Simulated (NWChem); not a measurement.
```tsv
	SMILES	formula	geometry optimised at
A	ClC=C(Cl)Cl	C2HCl3	PBE0/def2-SVP
B	C1CC1C=C	C5H8	PBE0/def2-SVP
C	FC(F)(F)Br	CBrF3	PBE0/def2-SVP
D	C1OCOCO1	C3H6O3	PBE0/def2-SVP
```

Problem. Rank by dipole moment, lowest first, as NWChem gives it at B3LYP/3-21G. Flexible species stand in one conformer each, which need not be the lowest.

Solution. C (0.21 D), B (0.51 D), A (1.12 D), D (2.03 D)
